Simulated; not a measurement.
# B3W: one candidate structure

Aim: relax B3W from this start, A15 type (Pm-3n, No. 223), and see where it ends.

Program: an electronic-structure code. Level of theory: DFT PBE, scalar-relativistic, plane waves, PAW. These are calculated values, not measurements.

## (1) The starting structure

The structure is cubic, space group Pm-3n (No. 223). The conventional cell has a = 4.188 Å, b = 4.188 Å, c = 4.188 Å, α = 90.00°, β = 90.00°, γ = 90.00°. B (site symmetry -4m2) is surrounded by 2 B at 2.09 Å and 4 W at 2.34 Å. Around W (site symmetry m-3) lie 12 B at 2.34 Å.

Structure file:

```cif
data_structure
_symmetry_space_group_name_H-M 'P 1'
_symmetry_Int_Tables_number 1
_cell_length_a 4.1880
_cell_length_b 4.1880
_cell_length_c 4.1880
_cell_angle_alpha 90.000
_cell_angle_beta 90.000
_cell_angle_gamma 90.000
_cell_volume 73.45
loop_
_atom_site_label
_atom_site_type_symbol
_atom_site_fract_x
_atom_site_fract_y
_atom_site_fract_z
_atom_site_occupancy
B1 B 0.00000 0.50000 0.25000 1
B2 B 0.00000 0.50000 0.75000 1
B3 B 0.25000 0.00000 0.50000 1
B4 B 0.75000 0.00000 0.50000 1
B5 B 0.50000 0.75000 0.00000 1
B6 B 0.50000 0.25000 0.00000 1
W1 W 0.00000 0.00000 0.00000 1
W2 W 0.50000 0.50000 0.50000 1
```

## (2) Probe: one point at the start

The input, input.yaml:

```yaml
crystal:
  lattice:
    - [4.1879746067, 0.0, 0.0]
    - [0.0, 4.1879746067, 0.0]
    - [0.0, 0.0, 4.1879746067]
  atoms:
    - { symbol: B, position: [0.0, 0.5, 0.25] }
    - { symbol: B, position: [0.0, 0.5, 0.75] }
    - { symbol: B, position: [0.25, 0.0, 0.5] }
    - { symbol: B, position: [0.75, 0.0, 0.5] }
    - { symbol: B, position: [0.5, 0.75, 0.0] }
    - { symbol: B, position: [0.5, 0.25, 0.0] }
    - { symbol: W, position: [0.0, 0.0, 0.0] }
    - { symbol: W, position: [0.5, 0.5, 0.5] }
basis:
  ecutwfc: 420
kpoints:
  mp_grid: { grid: [4, 4, 4] }
hamiltonian:
  xc: pbe
scf:
  occupations: { method: gaussian, width: 0.1 }
  lower_state_search: "off"
output:
  forces: true
  stress: true
  eigenvalues: true
```

Run with:

```bash
$ dft run input.yaml --threads 1 --pin off --max-ram 2560MiB --backend cpu --events-out ev --progress --plain --runs-dir out
```

What it wrote, shortened:

```text
Warning: RAYON_NUM_THREADS=1 ignored (pool sized by the plan → 1); use --threads N
[...]
Pseudopotentials: kind: paw
Pseudopotential: B, paw, valence charge 3, recommended cutoff 420 eV (normal), B.paw
Pseudopotential: W, paw, valence charge 14, recommended cutoff 420 eV (normal), W.paw
Functional definition: PBE
[...]
Crystal: 8 atoms, lattice volume = 73.453 Å³
Basis set: ecut = 420 eV, 1365 PW (Γ), exchange–correlation on 60×60×60 points (8 copies of the dense FFT grid, shifted against one another)
Bands: 31, of which v1, the nominal top of the filled ones, is band 23 counted from 1 (22 counted from 0)
Symmetry: 48 space group operations
Space group: Pm-3n (ITA 223), of the structure as read, at distance tolerance 4.2e-5 Å
[...]
Entropy (-TS):   -0.049498 eV (-6.187 meV/atom)
Fermi energy:    15.935525 eV
[...]
--- Forces (eV/Å), atoms counted from 1 ---
  atom   1  B      0.00000000     0.00000000    -0.00000000
  atom   2  B      0.00000000     0.00000000    -0.00000000
  atom   3  B      0.00000000     0.00000000    -0.00000000
  atom   4  B     -0.00000000    -0.00000000     0.00000000
  atom   5  B     -0.00000000     0.00000000     0.00000000
  atom   6  B      0.00000000     0.00000000     0.00000000
  atom   7  W      0.00000000     0.00000000     0.00000000
  atom   8  W      0.00000000    -0.00000000    -0.00000000
[...]
--- Stress (GPa, compression-positive) ---
       -4.157766       0.000000       0.000000
        0.000000      -4.157766       0.000000
        0.000000       0.000000      -4.157766
  P = ⅓ Tr σ = -4.1578 GPa (-41.578 kbar)
--- Band table (eV; the first three rows and the last of 10) ---
[...]
```

Run time: 0.82 s. Hardware: 1 thread of Intel Xeon 6975P-C (Granite Rapids), shared host; peak memory 0.36 GiB.

Read-out: pressure -4.2 GPa, largest force 0.00 eV/Å, gap on this mesh none (metal). With stress or forces this large, a rough relaxation on a coarse mesh goes ahead of the careful one.

## (3) A loose first relaxation

input.yaml, as its differences from that of step 2:

```diff
@@ -27 +27,6 @@
   eigenvalues: true
+relax:
+  adjacent_minimum: "off"
+  f_tol: 0.04
+  max_steps: 70
+  cell: { stress_tol: 0.4 }
```

Run with:

```bash
$ dft run input.yaml --threads 1 --pin off --max-ram 2560MiB --backend cpu --events-out ev --progress --plain --runs-dir out
```

What it wrote:

```text
Warning: RAYON_NUM_THREADS=1 ignored (pool sized by the plan → 1); use --threads N
Engine: dft, x86_64-unknown-linux-gnu
[... 4 set-up lines as earlier in the session ...]
  parameter kappa = 0.804
  parameter beta = 0.06672455060314922
  exchange = pbe_x(kappa = kappa, mu = beta*pi^2/3)
  correlation = pbe_c(beta = beta)
Crystal: 8 atoms, lattice volume = 73.453 Å³
Basis set: ecut = 420 eV, 1365 PW (Γ), exchange–correlation on 60×60×60 points (8 copies of the dense FFT grid, shifted against one another)
Bands: 31, of which v1, the nominal top of the filled ones, is band 23 counted from 1 (22 counted from 0)
[... 2 set-up lines as earlier in the session ...]
k-points: 10 of 64
Non-local potential: B, projectors of the file, l = 0: 2, l = 1: 2, l = 2: 1
Non-local potential: W, projectors of the file, l = 0: 3, l = 1: 2, l = 2: 2, l = 3: 1
PAW form: soft (Blöchl's): semilocal exchange-correlation on the pseudo side does not see the compensation charge
PAW one-centre angular grid: B, 110 points (default); XC on 64 Gauss nodes
PAW one-centre angular grid: W, 590 points (default); XC on 64 Gauss nodes
Initial density: superposition of atomic densities (neutral atoms: chi_scale 0, normalization atom), corrected by the library's trained network
Initial wavefunctions: pseudopotential atomic-orbital guess
Functional: x = pbe(κ = 0.804, μ = 0.2195149727645171), c = pbe(β = 0.06672455060314922)
SCF iter   1: F=—  HF=-21697.924514 eV  |F-HF|=—  |Δ(HF+E_count)|=         —  Δρ=6.39e-3  dr2=1.69e-2  ethr=1.77e-3  ⟨swp⟩=4.7  Hψ=1333  notcnv=0  defer=1
preconditioner: auto → Kerker (q_TF=auto, 2.524 Å⁻¹)  [metal: Δε(μ)=0.009 eV  Ē_g=7.846 eV  σ=0.100 eV  W_gap=0.05  n_scr=18 (ndim 8)  ℏωp=23.7 eV  f_vac=0.000  D(μ)=9.92/eV (n_scr^D=146)]
SCF iter   2: F=—  HF=-21697.923728 eV  |F-HF|=—  |Δ(HF+E_count)|=   7.86e-4  Δρ=3.85e-3  dr2=6.41e-3  ethr=3.66e-5  ⟨swp⟩=1.0  Hψ=390  notcnv=0  defer=1
SCF iter   3: F=—  HF=-21697.923082 eV  |F-HF|=—  |Δ(HF+E_count)|=   6.46e-4  Δρ=2.13e-4  dr2=1.43e-5  ethr=1.39e-5  ⟨swp⟩=2.4  Hψ=453  notcnv=0  defer=1
SCF iter   4: F=—  HF=-21697.923068 eV  |F-HF|=—  |Δ(HF+E_count)|=   1.41e-5  Δρ=7.57e-5  dr2=2.01e-6  ethr=3.10e-8  ⟨swp⟩=2.1  Hψ=498  notcnv=0  defer=1
iter 5 did not close the SCF: its close was put off for the readings that it lacked (scf_convergence_deferred on its scf_iter line)
SCF iter   5: F=-21697.923068 eV  HF=-21697.923068 eV  |F-HF|=2.20e-8  |Δ(HF+E_count)|=   4.16e-7  Δρ=8.63e-6  dr2=4.99e-8  ethr=4.36e-9  ⟨swp⟩=2.0  Hψ=501  notcnv=0  defer=1
SCF iter   6: F=-21697.923068 eV  HF=-21697.923068 eV  |F-HF|=7.75e-10  |Δ(HF+E_count)|=   2.91e-9  Δρ=2.06e-6  dr2=2.63e-9  ethr=1.08e-10  ⟨swp⟩=6.1  Hψ=1137  notcnv=0
SCF 1 converged in 6 iterations: F = -21697.923068 eV  dr2 = 2.63e-9
relax step   1: F+E_penalty+E_count = -21697.92306822 eV  Δ(F+E_penalty+E_count) = +0.000e0 eV  max|allowed force component| = 2.499e-16 eV/Å  Δτ_max = 0.0000 Å  P = -4.158 GPa  Ω = 73.453 Å³  (6 SCF iters, dr2 threshold 1.00e-7 eV, accepted)
Crystal: 8 atoms, lattice volume = 72.063 Å³
Initial density: handed on by an earlier stage of this run
Initial wavefunctions: those handed on with the density
iter 1 solved again at ethr=3.53e-6 eV; its pass at ethr=3.10e-3 eV (dr2=1.63e-3 eV) is discarded
SCF iter   1: F=—  HF=-21697.939810 eV  |F-HF|=—  |Δ(HF+E_count)|=         —  Δρ=1.49e-3  dr2=1.59e-3  ethr=3.53e-6  ⟨swp⟩=2.0  Hψ=1508  notcnv=0
preconditioner: auto → Kerker (q_TF=auto, 2.532 Å⁻¹)  [metal: Δε(μ)=0.017 eV  Ē_g=7.976 eV  σ=0.100 eV  W_gap=0.09  n_scr=18 (ndim 8)  ℏωp=24.0 eV  f_vac=0.000  D(μ)=9.27/eV (n_scr^D=146)]
SCF iter   2: F=—  HF=-21697.939485 eV  |F-HF|=—  |Δ(HF+E_count)|=   3.25e-4  Δρ=8.50e-4  dr2=4.72e-4  ethr=3.45e-6  ⟨swp⟩=1.1  Hψ=320  notcnv=0
SCF iter   3: F=—  HF=-21697.939345 eV  |F-HF|=—  |Δ(HF+E_count)|=   1.40e-4  Δρ=1.08e-4  dr2=6.50e-6  ethr=1.03e-6  ⟨swp⟩=2.3  Hψ=447  notcnv=0
iter 4 did not close the SCF: its close was put off for the readings that it lacked (scf_convergence_deferred on its scf_iter line)
SCF iter   4: F=-21697.939344 eV  HF=-21697.939344 eV  |F-HF|=2.74e-9  |Δ(HF+E_count)|=   9.19e-7  Δρ=1.22e-5  dr2=6.19e-8  ethr=1.41e-8  ⟨swp⟩=2.4  Hψ=526  notcnv=0
iter 5 did not close the SCF: its close was put off for the readings that it lacked (scf_convergence_deferred on its scf_iter line)
SCF iter   5: F=-21697.939344 eV  HF=-21697.939344 eV  |F-HF|=2.33e-9  |Δ(HF+E_count)|=   4.78e-9  Δρ=2.23e-6  dr2=4.43e-9  ethr=1.35e-10  ⟨swp⟩=2.6  Hψ=546  notcnv=0
SCF iter   6: F=-21697.939344 eV  HF=-21697.939344 eV  |F-HF|=1.82e-11  |Δ(HF+E_count)|=  6.26e-10  Δρ=4.25e-7  dr2=1.05e-10  ethr=9.63e-12  ⟨swp⟩=1.1  Hψ=757  notcnv=0
SCF 2 converged in 6 iterations: F = -21697.939344 eV  dr2 = 1.05e-10
relax step   2: F+E_penalty+E_count = -21697.93934435 eV  Δ(F+E_penalty+E_count) = -1.628e-2 eV  max|allowed force component| = 2.962e-16 eV/Å  Δτ_max = 0.0000 Å  P = +0.840 GPa  Ω = 72.063 Å³  energy of the carried Pulay correction = +1.527e-3 eV  (6 SCF iters, dr2 threshold 8.00e-7 eV, accepted)
Crystal: 8 atoms, lattice volume = 72.293 Å³
iter 1 solved again at ethr=1.02e-7 eV; its pass at ethr=3.10e-3 eV (dr2=4.68e-5 eV) is discarded
SCF iter   1: F=—  HF=-21697.939703 eV  |F-HF|=—  |Δ(HF+E_count)|=         —  Δρ=2.51e-4  dr2=4.58e-5  ethr=1.02e-7  ⟨swp⟩=2.0  Hψ=1443  notcnv=0
preconditioner: auto → Kerker (q_TF=auto, 2.530 Å⁻¹)  [metal: Δε(μ)=0.020 eV  Ē_g=7.956 eV  σ=0.100 eV  W_gap=0.11  n_scr=18 (ndim 8)  ℏωp=23.9 eV  f_vac=0.000  D(μ)=9.33/eV (n_scr^D=146)]
SCF iter   2: F=—  HF=-21697.939680 eV  |F-HF|=—  |Δ(HF+E_count)|=   2.34e-5  Δρ=1.41e-4  dr2=1.30e-5  ethr=9.96e-8  ⟨swp⟩=1.1  Hψ=320  notcnv=0
iter 3 did not close the SCF: its close was put off for the readings that it lacked (scf_convergence_deferred on its scf_iter line)
SCF iter   3: F=-21697.939676 eV  HF=-21697.939676 eV  |F-HF|=7.05e-8  |Δ(HF+E_count)|=   3.66e-6  Δρ=2.07e-5  dr2=2.44e-7  ethr=2.82e-8  ⟨swp⟩=2.3  Hψ=427  notcnv=0
iter 4 did not close the SCF: its close was put off for the readings that it lacked (scf_convergence_deferred on its scf_iter line)
SCF iter   4: F=-21697.939676 eV  HF=-21697.939676 eV  |F-HF|=1.76e-9  |Δ(HF+E_count)|=   5.86e-8  Δρ=2.59e-6  dr2=4.41e-9  ethr=5.31e-10  ⟨swp⟩=2.7  Hψ=462  notcnv=0
iter 5 did not close the SCF: its close was put off for the readings that it lacked (scf_convergence_deferred on its scf_iter line)
SCF iter   5: F=-21697.939676 eV  HF=-21697.939676 eV  |F-HF|=1.06e-10  |Δ(HF+E_count)|=  1.42e-10  Δρ=5.01e-7  dr2=2.04e-10  ethr=9.58e-12  ⟨swp⟩=2.4  Hψ=431  notcnv=0
SCF iter   6: F=-21697.939676 eV  HF=-21697.939676 eV  |F-HF|=1.46e-11  |Δ(HF+E_count)|=  3.64e-11  Δρ=5.56e-8  dr2=1.61e-12  ethr=1.00e-12  ⟨swp⟩=1.0  Hψ=745  notcnv=0
SCF 3 converged in 6 iterations: F = -21697.939676 eV  dr2 = 1.61e-12
relax step   3: F+E_penalty+E_count = -21697.93967591 eV  Δ(F+E_penalty+E_count) = -3.316e-4 eV  max|allowed force component| = 2.221e-16 eV/Å  Δτ_max = 0.0000 Å  P = -0.020 GPa  Ω = 72.293 Å³  energy of the carried Pulay correction = +1.273e-3 eV  (6 SCF iters, dr2 threshold 8.00e-7 eV, accepted)
Initial wavefunctions: pseudopotential atomic-orbital guess (no wavefunctions were taken with the density)
iter 1 solved again at ethr=2.47e-8 eV; its pass at ethr=3.10e-3 eV (dr2=1.14e-5 eV) is discarded
SCF iter   1: F=—  HF=-21697.938431 eV  |F-HF|=—  |Δ(HF+E_count)|=         —  Δρ=4.15e-5  dr2=1.56e-7  ethr=2.47e-8  ⟨swp⟩=3.1  Hψ=2181  notcnv=0
preconditioner: auto → Kerker (q_TF=auto, 2.530 Å⁻¹)  [metal: Δε(μ)=0.019 eV  Ē_g=7.956 eV  σ=0.100 eV  W_gap=0.11  n_scr=18 (ndim 8)  ℏωp=23.9 eV  f_vac=0.000  D(μ)=9.34/eV (n_scr^D=146)]
SCF iter   2: F=—  HF=-21697.938418 eV  |F-HF|=—  |Δ(HF+E_count)|=   1.23e-5  Δρ=2.21e-5  dr2=4.18e-8  ethr=3.38e-10  ⟨swp⟩=2.5  Hψ=541  notcnv=0
iter 3 did not close the SCF: its close was put off for the readings that it lacked (scf_convergence_deferred on its scf_iter line)
SCF iter   3: F=-21697.938418 eV  HF=-21697.938418 eV  |F-HF|=1.56e-10  |Δ(HF+E_count)|=   1.17e-7  Δρ=1.23e-6  dr2=3.14e-10  ethr=9.08e-11  ⟨swp⟩=2.2  Hψ=505  notcnv=0
iter 4 did not close the SCF: its close was put off for the readings that it lacked (scf_convergence_deferred on its scf_iter line)
SCF iter   4: F=-21697.938418 eV  HF=-21697.938418 eV  |F-HF|=1.09e-11  |Δ(HF+E_count)|=  2.66e-10  Δρ=1.91e-7  dr2=1.14e-11  ethr=1.00e-12  ⟨swp⟩=2.5  Hψ=502  notcnv=0
iter 5 did not close the SCF: its close was put off for the readings that it lacked (scf_convergence_deferred on its scf_iter line)
SCF iter   5: F=-21697.938418 eV  HF=-21697.938418 eV  |F-HF|=7.28e-12  |Δ(HF+E_count)|=  1.09e-11  Δρ=3.58e-8  dr2=5.98e-13  ethr=1.00e-12  ⟨swp⟩=1.0  Hψ=310  notcnv=0
iter 6 did not close the SCF: its close was put off for the readings that it lacked (scf_convergence_deferred on its scf_iter line)
SCF iter   6: F=-21697.938418 eV  HF=-21697.938418 eV  |F-HF|=1.09e-11  |Δ(HF+E_count)|=  3.64e-12  Δρ=6.24e-9  dr2=1.08e-14  ethr=1.00e-12  ⟨swp⟩=1.0  Hψ=310  notcnv=0
SCF iter   7: F=-21697.938418 eV  HF=-21697.938418 eV  |F-HF|=0.00e0  |Δ(HF+E_count)|=  3.64e-12  Δρ=7.75e-10  dr2=2.67e-16  ethr=1.00e-12  ⟨swp⟩=1.0  Hψ=660  notcnv=0
SCF 4 converged in 7 iterations: F = -21697.938418 eV  dr2 = 2.67e-16
relax step   4: F+E_penalty+E_count = -21697.93841848 eV  Δ(F+E_penalty+E_count) = +1.257e-3 eV  max|allowed force component| = 2.683e-16 eV/Å  Δτ_max = 0.0000 Å  P = -0.037 GPa  Ω = 72.293 Å³  stress off target by 3.70e-2 GPa  SCF on the basis re-selected at this cell (its energy is not comparable with the rows above)  (7 SCF iters)
basis re-selected at this cell: Δ(F+E_penalty+E_count) = +1.257e-3 eV, ΔP = -0.016 GPa vs the last step (what re-selecting the basis moved, of the pressure what is left beyond the Pulay correction that the steps carried, after the strain that the cell walked since its last selection, with what the two solves' SCF thresholds leave and, on support functions, any second-order correction that the steps lacked; it is no measure of the basis error at this ecutwfc). This SCF's stress stands 3.70e-2 GPa from its target on what of the cell is left free (relax.cell.stress_tol is 4.00e-1 GPa) and its largest allowed force component is 2.68e-16 eV/Å (relax.f_tol is 4.00e-2 eV/Å): within both
SCF converged after 7 iterations
Free energy (F): -21697.938418 eV
Harris-Foulkes:  -21697.938418 eV  (|F-HF|=0.00e0)
Internal energy: -21697.891736 eV  (E = F + TS)
E sigma→0 (E₀):  -21697.915077 eV
Entropy (-TS):   -0.046683 eV (-5.835 meV/atom)
Fermi energy:    16.246651 eV
--- Per-component energies (eV) ---
  E_band       = -163.841577
  E_kinetic    = 1182.728719
  E_local      = -1706.950783  (includes V_loc(G=0)·N_el)
  E_nonlocal   = 71.761250
  E_hartree    = 629.388540
  E_xc         = -724.396328
  E_vxc        = -703.797504  (∫ρ·V_xc dr)
  E_paw        = -17596.431617  (= ΣΔE_a)
  E_vpaw       = -266.360161  (= ΣTr[D̂ρ^β])
  E_aug_tail   = -0.000178  (compensation charges beyond the density's cutoff)
  E_ewald      = -3553.991339
  E_smearing   = -0.046683  (= −TS)
  E_closure    = 0.000000  (closes the sum)
  Σ components = -21697.938418   (vs F -21697.938418, Δ=0.00e0)
--- Forces (eV/Å), atoms counted from 1 ---
  atom   1  B     -0.00000000    -0.00000000    -0.00000000
  atom   2  B      0.00000000     0.00000000     0.00000000
  atom   3  B     -0.00000000     0.00000000    -0.00000000
  atom   4  B      0.00000000    -0.00000000     0.00000000
  atom   5  B     -0.00000000    -0.00000000     0.00000000
  atom   6  B      0.00000000     0.00000000    -0.00000000
  atom   7  W     -0.00000000     0.00000000     0.00000000
  atom   8  W      0.00000000     0.00000000     0.00000000
  max |Σ_I F_I| component: 2.22e-16 eV/Å
--- Stress (GPa, compression-positive) ---
       -0.036977      -0.000000       0.000000
       -0.000000      -0.036977      -0.000000
        0.000000      -0.000000      -0.036977
  P = ⅓ Tr σ = -0.0370 GPa (-0.370 kbar)
--- Band table (eV; the first three rows and the last of 10) ---
  k-point 0: bands = ["-57.4907", "-57.4848", "-21.9199", "-21.9199", "-21.9199", "-21.8385", "-21.8385", "-21.8385", "2.1084", "6.7621", "6.7621", "10.5565", "10.5565", "10.5565", "11.4169", "11.4169", "11.7085", "11.7085", "11.7085", "12.2223", "15.3725", "15.3725", "15.3725", "16.3554", "16.3554", "16.3554", "19.2093", "19.2093", "19.2093", "21.4024", "21.4024"]
  k-point 1: bands = ["-57.4897", "-57.4856", "-21.9156", "-21.9078", "-21.9078", "-21.8581", "-21.8502", "-21.8502", "2.6783", "6.1219", "7.1598", "9.6559", "10.3071", "10.3071", "10.5434", "11.3262", "11.3262", "12.0092", "12.1064", "13.8484", "14.6246", "15.8824", "16.1204", "16.1204", "17.6035", "17.6035", "18.1592", "19.0253", "19.0253", "21.2100", "22.1795"]
  k-point 2: bands = ["-57.4876", "-57.4876", "-21.8945", "-21.8945", "-21.8794", "-21.8794", "-21.8781", "-21.8781", "4.2307", "4.2307", "8.2929", "8.2929", "10.0880", "10.0880", "11.0314", "11.0314", "12.1673", "12.1673", "13.2085", "13.2085", "13.5224", "13.5224", "17.6318", "17.6318", "17.7117", "17.7117", "20.2354", "20.2354", "21.0169", "21.0169", "21.1723"]
  k-point 9: bands = ["-57.4874", "-57.4874", "-21.8928", "-21.8928", "-21.8928", "-21.8928", "-21.8928", "-21.8928", "7.3158", "7.3158", "7.3158", "7.3158", "7.3158", "7.3158", "9.6101", "9.6101", "13.9554", "13.9554", "13.9554", "13.9554", "16.1382", "16.1382", "16.1382", "16.1382", "16.1382", "16.1382", "19.7498", "19.7498", "19.7498", "19.7498", "19.7498"]
--- Relaxed structure (3 steps of the walk, 3 accepted, 1 SCFs on fresh bases) ---
  F+E_penalty+E_count = -21697.93841848 eV   max|allowed force component| = 2.683e-16 eV/Å   (the final SCF, on the basis selected at the relaxed cell)
  cell:  # Å, volume = 72.2929 Å³
    - [4.165800930335927, -1.0432120532097527e-34, 4.172848212839011e-34]
    - [-1.364200377274292e-34, 4.165800930335927, 0.0]
    - [4.172848212839011e-34, -3.209883240645393e-35, 4.165800930335927]
  atoms:
    - { symbol: B, position: [4.425790198500837e-35, 0.5, 0.25] }
    - { symbol: B, position: [-9.393766887508505e-36, 0.5, 0.7500000000000001] }
    - { symbol: B, position: [0.25, -1.8239172252866786e-34, 0.5] }
    - { symbol: B, position: [0.7500000000000001, -2.0155303284028105e-34, 0.5] }
    - { symbol: B, position: [0.5, 0.7500000000000001, -5.9055757171338976e-36] }
    - { symbol: B, position: [0.5, 0.25, -2.1234623966424435e-35] }
    - { symbol: W, position: [9.575392344746877e-35, 1.970022216412729e-34, -4.422819634036024e-35] }
    - { symbol: W, position: [0.5, 0.5, 0.5] }
```

Wall time 3.6 s (1 thread of Intel Xeon 6975P-C (Granite Rapids), shared host); peak memory 0.39 GiB.

Relaxation path:

| step | E - E(step 1) (eV/cell) | largest force component (eV/Å) | pressure (GPa) | volume (Å³) |
| --- | --- | --- | --- | --- |
| 1 | 0.0000 | 0.0000 | -4.16 | 73.45 |
| 2 | -0.0163 | 0.0000 | 0.84 | 72.06 |
| 3 | -0.0166 | 0.0000 | -0.02 | 72.29 |
| 4 | -0.0154 | 0.0000 | -0.04 | 72.29 |

Step 1 is the start. Step 4 repeats the geometry before it on a plane-wave basis chosen anew for that cell, so its energy need not be comparable with the rows above.

|  | before | after | change |
| --- | --- | --- | --- |
| a (Å) | 4.188 | 4.166 | -0.5 % |
| b (Å) | 4.188 | 4.166 | -0.5 % |
| c (Å) | 4.188 | 4.166 | -0.5 % |
| volume (Å³/atom) | 9.18 | 9.04 | -1.6 % |
| shortest distance (Å) | 2.094 | 2.083 | -0.5 % |
| space group (0.01 Å) | Pm-3n | Pm-3n | same |

Forces and stress were held to the start's 48 operations: a distortion of lower symmetry was not tested.

(Part 1 of 4 ends here.)
